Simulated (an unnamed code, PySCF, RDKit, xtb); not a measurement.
# VN3H5Cl: which of the isomers drawn lies lowest?, part 2 of 2

Which of a sample of isomers of VN3H5Cl is the most stable in the gas at 298.15 K, and what are its properties? The sample is small against all isomers, and the most stable one of this formula need not be in it. One structure proposed beforehand is put among the starts (marked given), to see whether the search confirms or beats it.

xtb, the unnamed code and PySCF; isolated molecules. Earlier steps stand in the parts before.

## Step 11: c913t at CCSD(T)/def2-SVP

Contents of input.yaml:

```yaml
crystal:
  periodic: [false, false, false]
  atoms:
    - {symbol: Cl, position_ang: [0.677923, 0.206836, -2.554095]}
    - {symbol: N, position_ang: [-1.784368, 0.436312, -0.309023]}
    - {symbol: N, position_ang: [0.110458, -1.853254, 0.069690]}
    - {symbol: N, position_ang: [0.777309, 0.964159, 0.629732]}
    - {symbol: V, position_ang: [-0.082280, -0.154555, -0.519856]}
    - {symbol: H, position_ang: [-2.058397, 1.342100, -0.717895]}
    - {symbol: H, position_ang: [-0.665272, -2.510488, 0.119289]}
    - {symbol: H, position_ang: [0.985465, -2.295962, 0.341485]}
    - {symbol: H, position_ang: [1.266500, 1.814418, 0.354913]}
    - {symbol: H, position_ang: [0.826284, 0.820655, 1.636430]}
basis:
  gaussian:
    orbitals: def2-SVP
magnetization:
  spin_polarized: true
  initial_magnetization: 2
correlation:
  method: ccsd_t
  frozen_orbitals: {Cl: 5, H: 0, "N": 1, V: 5}
scf:
  omitted_lower_state_checks: [cluster_reference]
```

Started as:

```
$ dft run input.yaml --threads 2 --pin off --max-ram 5220MiB --events-out events.jsonl --progress --plain --runs-dir runs
```

What it wrote (excerpt; [...] marks lines left out):

```text
Warning: RAYON_NUM_THREADS=2 ignored (pool sized by the plan → 2); use --threads N
Functional definition: HF
  name "HF"
[...]
1197 factors; integrals over basis functions are off by at most 1.3e-3 eV
[...]
mean field -42673.79424248 eV, -1568.2330130745 hartree, gradient 2.6e-6 eV, S^2 2.023551; 13 other end points of the search recorded, 0 dependent functions left out
13 core orbitals not correlated: weight in the atoms' cores, before any rotation towards them, 1.000 or more for the frozen orbitals, at most 0.000 for the correlated occupied ones
reference -42673.79424248 eV, -1568.2330130745 hartree; 21, 19 occupied and 82, 84 virtual orbitals, 1197 factors
second order -26.30519039 eV of doubles, -0.00000000 eV of singles
cycle   1  -25.63368892 eV  change    6.7e-1 eV  update   2.7e-1
[...]
cycle  20  -27.23755269 eV  change    1.2e-5 eV  update   5.0e-5
perturbative correction -1.41946033 eV, -0.0521642051 hartree
Total energy: -42702.45125551 eV, -1569.2861388788 hartree
Checks for a lower state left out: cluster_reference
```

Run time: 2.4 min. Hardware: 2 threads of Arm Neoverse V1, shared host; peak memory 1.5 GiB.

For c913 the log finds that unrestricted Hartree-Fock orbitals lie lower, a sign to watch the closed-shell reference there.

## Step 12: Putting it together

Energies in kcal/mol from c913; G adds the thermal terms to the CCSD(T)/def2-SVP + MP2/def2-TZVPP - MP2/def2-SVP energy. The columns left of the relaxed level are at the tight-binding geometries.

```
label                      SMILES     spin  r2SCAN-D4/def2-SVP  PBE0-D4/def2-SVP  HF/def2-SVP  MP2/def2-SVP  CCSD(T)/def2-SVP + MP2/def2-TZVPP - MP2/def2-SVP     G  share at equilibrium     T1
 c913  [NH]=[V]([NH2])([NH2])[Cl]  singlet                 0.0               0.0          0.0           0.0                                               0.0   0.0               100.0 %  0.026
c913t  [NH]=[V]([NH2])([NH2])[Cl]  triplet                86.8              38.0        -26.1          98.5                                              53.5  51.1               < 0.1 %  0.033
```

Lowest found: c913, `[NH]=[V]([NH2])([NH2])[Cl]`, a singlet. Bond lengths: Cl1–V5 2.200 Å, N2–V5 1.590 Å, N3–V5 1.811 Å, N4–V5 1.811 Å, N2–H6 1.019 Å, N3–H7 1.014 Å, N3–H8 1.018 Å, N4–H9 1.018 Å, N4–H10 1.014 Å. Some angles: Cl1–V5–N2 112.0°, Cl1–V5–N3 110.2°, Cl1–V5–N4 110.2°, N2–V5–N3 105.8°, N2–V5–N4 105.8°, N3–V5–N4 112.7°, V5–N2–H6 165.3°, V5–N3–H7 127.1°, V5–N3–H8 121.3°, V5–N4–H9 121.3°.

```xyz
10

Cl    0.6945    0.3109   -2.5492
N    -1.5675    0.4066   -0.3432
N     0.0442   -1.7621   -0.0692
N     0.8743    1.0449    0.6602
V    -0.0395   -0.0045   -0.4996
H    -2.5225    0.7285   -0.4955
H    -0.7247   -2.3602    0.2124
H     0.9373   -2.2434    0.0189
H     1.8668    0.8999    0.8358
H     0.4906    1.7496    1.2803
```

## Step 13: Density, orbitals and dipole (PBE0/def2-TZVPD)

Contents of input.yaml:

```yaml
crystal:
  periodic: [false, false, false]
  atoms:
    - {symbol: Cl, position_ang: [0.694523, 0.310915, -2.549200]}
    - {symbol: N, position_ang: [-1.567494, 0.406639, -0.343214]}
    - {symbol: N, position_ang: [0.044210, -1.762148, -0.069236]}
    - {symbol: N, position_ang: [0.874268, 1.044940, 0.660194]}
    - {symbol: V, position_ang: [-0.039481, -0.004535, -0.499611]}
    - {symbol: H, position_ang: [-2.522466, 0.728509, -0.495530]}
    - {symbol: H, position_ang: [-0.724714, -2.360192, 0.212361]}
    - {symbol: H, position_ang: [0.937307, -2.243439, 0.018863]}
    - {symbol: H, position_ang: [1.866824, 0.899924, 0.835788]}
    - {symbol: H, position_ang: [0.490646, 1.749607, 1.280255]}
basis:
  gaussian:
    orbitals: def2-TZVPD
hamiltonian:
  xc: pbe0
output:
  forces: true
  orbitals: {seedname: orbitals}
```

Started as:

```
$ dft run input.yaml --threads 2 --pin off --max-ram 5220MiB --events-out events.jsonl --progress --plain --runs-dir runs
```

What it wrote (excerpt; [...] marks lines left out):

```text
Warning: RAYON_NUM_THREADS=2 ignored (pool sized by the plan → 2); use --threads N
[... 2 set-up lines as earlier in the session ...]
[...]
1607 factors; their error is unknown
[...]
mean field -42752.07293179 eV, -1571.1097018474 hartree, gradient 6.9e-5 eV, S^2 0.000000; 0 other end points of the search recorded, 0 dependent functions left out
[...]
reference -42752.07298688 eV, -1571.1097038720 hartree; 33, 33 occupied and 217, 217 virtual orbitals, 1607 factors
Total energy: -42752.07298688 eV, -1571.1097038720 hartree
Atom 0 at     0.694523     0.310915    -2.549200 Å, force     0.007173    -0.004920     0.011068 eV/Å
Atom 1 at    -1.567494     0.406639    -0.343214 Å, force    -0.944360     0.276979     0.008241 eV/Å
Atom 2 at     0.044210    -1.762148    -0.069236 Å, force     0.033256    -0.610789     0.146241 eV/Å
Atom 3 at     0.874268     1.044940     0.660194 Å, force     0.321742     0.363720     0.399172 eV/Å
Atom 4 at    -0.039481    -0.004535    -0.499611 Å, force     0.446827    -0.045124    -0.333742 eV/Å
Atom 5 at    -2.522466     0.728509    -0.495530 Å, force     0.271382    -0.092673     0.048190 eV/Å
Atom 6 at    -0.724714    -2.360192     0.212361 Å, force     0.224596     0.155093    -0.072811 eV/Å
Atom 7 at     0.937307    -2.243439     0.018863 Å, force    -0.233455     0.100975    -0.014886 eV/Å
Atom 8 at     1.866824     0.899924     0.835788 Å, force    -0.247838     0.052565    -0.027490 eV/Å
Atom 9 at     0.490646     1.749607     1.280255 Å, force     0.120676    -0.195827    -0.163983 eV/Å
Dipole moment:    -0.102510    -0.149443     0.691622 e Å
```

Run time: 14 s. Hardware: 2 threads of Arm Neoverse V1, shared host; peak memory 0.86 GiB.

## Step 14: Electronic excitations (TD-PBE0/def2-SVPD)

An in-house driver calls PySCF's response routines at TD-PBE0/def2-SVPD; it has no typed input.

What it wrote:

```text
coarse grid: 41600 points
cycle   1  E = -1570.5367232042  dE =  1.187e-01  |g| = 6.791e-01  |ddm| = 5.114e+00
cycle   2  E = -1570.3633313257  dE =  1.734e-01  |g| = 1.098e+00  |ddm| = 2.082e+00
cycle   3  E = -1570.4135054528  dE = -5.017e-02  |g| = 1.215e+00  |ddm| = 1.913e+00
cycle   4  E = -1570.6559177190  dE = -2.424e-01  |g| = 9.536e-02  |ddm| = 7.476e-01
cycle   5  E = -1570.6571785560  dE = -1.261e-03  |g| = 6.659e-02  |ddm| = 1.785e-01
cycle   6  E = -1570.6581342209  dE = -9.557e-04  |g| = 1.885e-02  |ddm| = 7.471e-02
cycle   7  E = -1570.6582120744  dE = -7.785e-05  |g| = 6.776e-03  |ddm| = 1.996e-02
cycle   8  E = -1570.6582208706  dE = -8.796e-06  |g| = 2.218e-03  |ddm| = 8.173e-03
final grid: 84872 points
cycle   9  E = -1570.6582336954  dE =  2.149e-05  |g| = 1.094e-02  |ddm| = 1.068e-02
cycle  10  E = -1570.6576873548  dE =  5.463e-04  |g| = 5.489e-02  |ddm| = 5.029e-02
cycle  11  E = -1570.6582561297  dE = -5.688e-04  |g| = 5.154e-04  |ddm| = 4.211e-02
cycle  12  E = -1570.6582561909  dE = -6.121e-08  |g| = 1.138e-04  |ddm| = 6.147e-04
cycle  13  E = -1570.6582561937  dE = -2.769e-09  |g| = 3.556e-05  |ddm| = 1.477e-04
cycle  14  E = -1570.6582561940  dE = -3.267e-10  |g| = 1.857e-05  |ddm| = 5.971e-05
converged SCF energy = -1570.6582561940

Static polarisability (au): isotropic 78.295, principal 75.870 77.397 81.619

Singlet excitations
state   eV       nm        f      main configurations
  1   3.9952    310.3   0.02482   H->L 0.92
  2   4.1886    296.0   0.01043   H->L+1 0.54, H-1->L 0.38
  3   4.3143    287.4   0.01535   H-1->L 0.36, H->L+1 0.31, H-2->L 0.17
  4   4.6108    268.9   0.00104   H->L+2 0.93
  5   4.7039    263.6   0.00783   H-1->L+1 0.58, H-3->L 0.22, H-2->L+1 0.08
  6   4.8411    256.1   0.00104   H->L+3 0.48, H-2->L 0.37
  7   4.8817    254.0   0.00079   H-3->L+1 0.50, H-4->L+1 0.21, H-1->L 0.11
  8   4.9580    250.1   0.01021   H-3->L 0.34, H-1->L+2 0.19, H-1->L+1 0.14

Triplet excitations (Tamm-Dancoff, eV): 3.2313 3.4010 3.5998
```

The roots found:

```
excited state  energy (eV)  strength
            1        3.995    0.0248
            2        4.189    0.0104
            3        4.314    0.0154
            4        4.611    0.0010
            5        4.704    0.0078
            6        4.841    0.0010
            7        4.882    0.0008
            8        4.958    0.0102
```

## Step 15: NMR shieldings (GIAO PBE0/pcSseg-1)

An in-house driver calls PySCF's response routines at GIAO PBE0/pcSseg-1; it has no typed input.

What it wrote:

```text
coarse grid: 41600 points
cycle   1  E = -1570.7566691592  dE =  1.354e-01  |g| = 6.970e-01  |ddm| = 3.204e+00
cycle   2  E = -1570.6204086068  dE =  1.363e-01  |g| = 1.102e+00  |ddm| = 1.335e+00
cycle   3  E = -1570.6233973405  dE = -2.989e-03  |g| = 1.328e+00  |ddm| = 1.062e+00
cycle   4  E = -1570.8745720780  dE = -2.512e-01  |g| = 8.756e-02  |ddm| = 4.372e-01
cycle   5  E = -1570.8750540459  dE = -4.820e-04  |g| = 7.434e-02  |ddm| = 1.033e-01
cycle   6  E = -1570.8761245810  dE = -1.071e-03  |g| = 1.638e-02  |ddm| = 4.811e-02
cycle   7  E = -1570.8761786474  dE = -5.407e-05  |g| = 6.523e-03  |ddm| = 1.378e-02
cycle   8  E = -1570.8761851605  dE = -6.513e-06  |g| = 3.450e-03  |ddm| = 4.313e-03
cycle   9  E = -1570.8761871528  dE = -1.992e-06  |g| = 3.380e-04  |ddm| = 1.381e-03
final grid: 84872 points
cycle  10  E = -1570.8762630776  dE =  3.179e-07  |g| = 1.521e-03  |ddm| = 1.183e-03
cycle  11  E = -1570.8762536470  dE =  9.431e-06  |g| = 7.777e-03  |ddm| = 3.609e-03
cycle  12  E = -1570.8762634502  dE = -9.803e-06  |g| = 1.775e-04  |ddm| = 3.021e-03
cycle  13  E = -1570.8762634572  dE = -6.989e-09  |g| = 3.607e-05  |ddm| = 1.361e-04
cycle  14  E = -1570.8762634575  dE = -2.558e-10  |g| = 1.750e-05  |ddm| = 3.209e-05
converged SCF energy = -1570.8762634575

GIAO shielding tensors (ppm)
atom      isotropic    diamagn.    paramagn.     s11        s22        s33       span
  0 Cl     558.591    1148.252    -589.662    241.852    507.996    925.924    684.072
  1 N     -262.850     328.986    -591.836   -512.178   -454.902    178.529    690.707
  2 N       10.241     321.052    -310.810   -363.427    182.898    211.253    574.680
  3 N       10.248     321.261    -311.014   -363.404    182.898    211.249    574.653
  4 V    -1635.993    1705.846   -3341.839  -1807.813  -1666.109  -1434.058    373.756
  5 H       24.299      31.255      -6.956     15.923     24.520     32.453     16.531
  6 H       22.664      30.480      -7.816     14.804     25.705     27.484     12.681
  7 H       22.921      30.695      -7.774     14.061     26.252     28.449     14.388
  8 H       22.921      30.866      -7.945     14.062     26.251     28.449     14.387
  9 H       22.665      30.800      -8.135     14.805     25.705     27.485     12.680
```

Isotropic shieldings (absolute, not shifts):

```
atoms  shielding (ppm)
  Cl1            558.6
   N2           -262.9
   N3             10.2
   N4             10.2
   V5          -1636.0
   H6            24.30
   H7            22.66
   H8            22.92
   H9            22.92
  H10            22.67
```

## Step 16: The cation at the same geometry (PBE0/def2-TZVPD)

input.yaml, as its differences from that of step 13:

```diff
@@ -5,3 +5,3 @@
     - {symbol: N, position_ang: [-1.567494, 0.406639, -0.343214]}
-    - {symbol: N, position_ang: [0.044210, -1.762148, -0.069236]}
+    - {symbol: "N", position_ang: [0.044210, -1.762148, -0.069236]}
     - {symbol: N, position_ang: [0.874268, 1.044940, 0.660194]}
@@ -16,6 +16,7 @@
     orbitals: def2-TZVPD
+total_charge: 1
+magnetization:
+  spin_polarized: true
+  initial_magnetization: 1
 hamiltonian:
-  xc: pbe0
-output:
-  forces: true
-  orbitals: {seedname: orbitals}
+  xc: {name: PBE0}
```

Started as:

```
$ dft run input.yaml --threads 2 --pin off --max-ram 5220MiB --events-out events.jsonl --progress --plain --runs-dir runs
```

What it wrote:

```text
Warning: RAYON_NUM_THREADS=2 ignored (pool sized by the plan → 2); use --threads N
[... 2 set-up lines as earlier in the session ...]
  parameter a = 0.25
  parameter kappa = 0.804
  parameter beta = 0.06672455060314922
  exchange = (1 - a)*pbe_x(kappa = kappa, mu = beta*pi^2/3) + a*exact_x
  correlation = pbe_c(beta = beta)
1607 factors; their error is unknown
mean field evaluation 1: about -42709.9124 eV, gradient 8.9e1 eV
mean field evaluation 2: about -42517.5558 eV, gradient 2.1e2 eV
mean field evaluation 4: about -42703.8201 eV, gradient 1.1e2 eV
mean field evaluation 8: about -42742.8115 eV, gradient 3.5e0 eV
mean field evaluation 16: about -42743.0172 eV, gradient 5.1e-2 eV
mean field evaluation 32: about -42743.0175 eV, gradient 5.4e-5 eV
mean field -42743.01752493 eV, -1570.7769217835 hartree, gradient 5.4e-5 eV, S^2 0.839385; 6 other end points of the search recorded, 0 dependent functions left out
reference -42743.01757520 eV, -1570.7769236308 hartree; 33, 32 occupied and 217, 218 virtual orbitals, 1607 factors
Total energy: -42743.01757520 eV, -1570.7769236308 hartree
```

Wall time 41 s (2 threads of Arm Neoverse V1, shared host); peak memory 1.1 GiB.

Difference from the parent: 9.06 eV.

## Step 17: The anion at the same geometry (PBE0/def2-TZVPD)

Contents of input.yaml:

```yaml
crystal:
  periodic: [false, false, false]
  atoms:
    - symbol: Cl
      position_ang: [0.694523, 0.310915, -2.549200]
    - symbol: N
      position_ang: [-1.567494, 0.406639, -0.343214]
    - symbol: N
      position_ang: [0.044210, -1.762148, -0.069236]
    - symbol: "N"
      position_ang: [0.874268, 1.044940, 0.660194]
    - symbol: V
      position_ang: [-0.039481, -0.004535, -0.499611]
    - symbol: H
      position_ang: [-2.522466, 0.728509, -0.495530]
    - symbol: H
      position_ang: [-0.724714, -2.360192, 0.212361]
    - symbol: H
      position_ang: [0.937307, -2.243439, 0.018863]
    - symbol: H
      position_ang: [1.866824, 0.899924, 0.835788]
    - symbol: H
      position_ang: [0.490646, 1.749607, 1.280255]
basis:
  gaussian: {orbitals: def2-TZVPD}
total_charge: -1
magnetization: {spin_polarized: true, initial_magnetization: 1}
hamiltonian: {xc: {name: PBE0}}
scf: {lower_state_search: off}
```

Started as:

```
$ dft run input.yaml --threads 2 --pin off --max-ram 5220MiB --events-out events.jsonl --progress --plain --runs-dir runs
```

What it wrote (excerpt; [...] marks lines left out):

```text
Warning: RAYON_NUM_THREADS=2 ignored (pool sized by the plan → 2); use --threads N
[... 2 set-up lines as earlier in the session ...]
[...]
1607 factors; their error is unknown
[...]
mean field -42752.55167575 eV, -1571.1272953635 hartree, gradient 9.1e-6 eV, S^2 0.758198; 0 other end points of the search recorded, 0 dependent functions left out
reference -42752.55173641 eV, -1571.1272975925 hartree; 34, 33 occupied and 216, 217 virtual orbitals, 1607 factors
Total energy: -42752.55173641 eV, -1571.1272975925 hartree
Checks for a lower state left out: stability, starts, cluster_reference, orbital_swaps, neighbouring_geometries, increment
```

Run time: 17 s. Hardware: 2 threads of Arm Neoverse V1, shared host; peak memory 0.94 GiB.

Parent less the species with the added electron: 0.48 eV.

## Step 18: The triplet at the same geometry (PBE0/def2-TZVPD)

input.yaml, as its differences from that of step 17:

```diff
@@ -5,3 +5,3 @@
       position_ang: [0.694523, 0.310915, -2.549200]
-    - symbol: N
+    - symbol: "N"
       position_ang: [-1.567494, 0.406639, -0.343214]
@@ -24,6 +24,8 @@
 basis:
-  gaussian: {orbitals: def2-TZVPD}
-total_charge: -1
-magnetization: {spin_polarized: true, initial_magnetization: 1}
-hamiltonian: {xc: {name: PBE0}}
-scf: {lower_state_search: off}
+  gaussian:
+    orbitals: def2-TZVPD
+magnetization:
+  spin_polarized: true
+  initial_magnetization: 2
+hamiltonian:
+  xc: {name: PBE0}
```

Started as:

```
$ dft run input.yaml --threads 2 --pin off --max-ram 5220MiB --events-out events.jsonl --progress --plain --runs-dir runs
```

What it wrote (excerpt; [...] marks lines left out):

```text
Warning: RAYON_NUM_THREADS=2 ignored (pool sized by the plan → 2); use --threads N
[... 7 set-up lines as earlier in the session ...]
1607 factors; their error is unknown
mean field evaluation 1: about -42723.9769 eV, gradient 7.6e1 eV
mean field evaluation 2: about -42588.7768 eV, gradient 1.6e2 eV
mean field evaluation 4: about -42737.0436 eV, gradient 5.0e1 eV
mean field evaluation 8: about -42748.4341 eV, gradient 4.8e0 eV
mean field evaluation 16: about -42748.7209 eV, gradient 2.9e0 eV
mean field evaluation 32: about -42748.9646 eV, gradient 5.1e-6 eV
mean field -42748.96460520 eV, -1570.9954729523 hartree, gradient 5.1e-6 eV, S^2 2.032505; 6 other end points of the search recorded, 0 dependent functions left out
reference -42748.96466242 eV, -1570.9954750548 hartree; 34, 32 occupied and 216, 218 virtual orbitals, 1607 factors
Total energy: -42748.96466242 eV, -1570.9954750548 hartree
```

Wall time 83 s (2 threads of Arm Neoverse V1, shared host); peak memory 1.5 GiB.

It lies 3.11 eV above the singlet.

## Step 19: Results

The summary covers parts 1 to 2.

| quantity | value |
| --- | --- |
| lowest structure found | [NH]=[V]([NH2])([NH2])[Cl], singlet |
| next finalist | [NH]=[V]([NH2])([NH2])[Cl], triplet, 51.1 kcal/mol higher in G |
| share at equilibrium, among the finalists | 100.0 % |
| funnel | 8 starts, 5 minima at GFN2-xTB, 7 screening runs, 3 relaxed, 2 ranked |
| dipole moment (PBE0/def2-TZVPD) | 3.43 D |
| HOMO energy (PBE0/def2-TZVPD) | -7.32 eV |
| LUMO energy (PBE0/def2-TZVPD) | -1.86 eV |
| HOMO–LUMO gap (PBE0/def2-TZVPD) | 5.46 eV |
| lowest excitation (TD-PBE0/def2-SVPD) | 4.00 eV (f = 0.025) |
| lowest triplet excitation, same level, Tamm-Dancoff | 3.23 eV |
| vertical ionisation energy | 9.06 eV |
| vertical electron affinity | 0.48 eV |
| vertical triplet less singlet | +3.11 eV |

The lowest structure found is `[NH]=[V]([NH2])([NH2])[Cl]`. Among the finalists first place is clear (51.1 kcal/mol); structures outside the list aren't covered. r2SCAN-D4/def2-SVP, PBE0-D4/def2-SVP and MP2/def2-SVP already put its bonding pattern lowest among the structures in one piece; HF/def2-SVP favours the triplet [NH]=[V]([NH2])([NH2])[Cl]. A large T1 diagnostic among the finalists warns that one reference determinant may not suffice. It concerns: the winner. The structure proposed beforehand is the winner. Lowest found is not proven lowest: the search is finite, and each finalist counts with one conformer. Only 1 drawn pattern was tried, so whole families of isomers are missing, and the result ranks this sample alone.
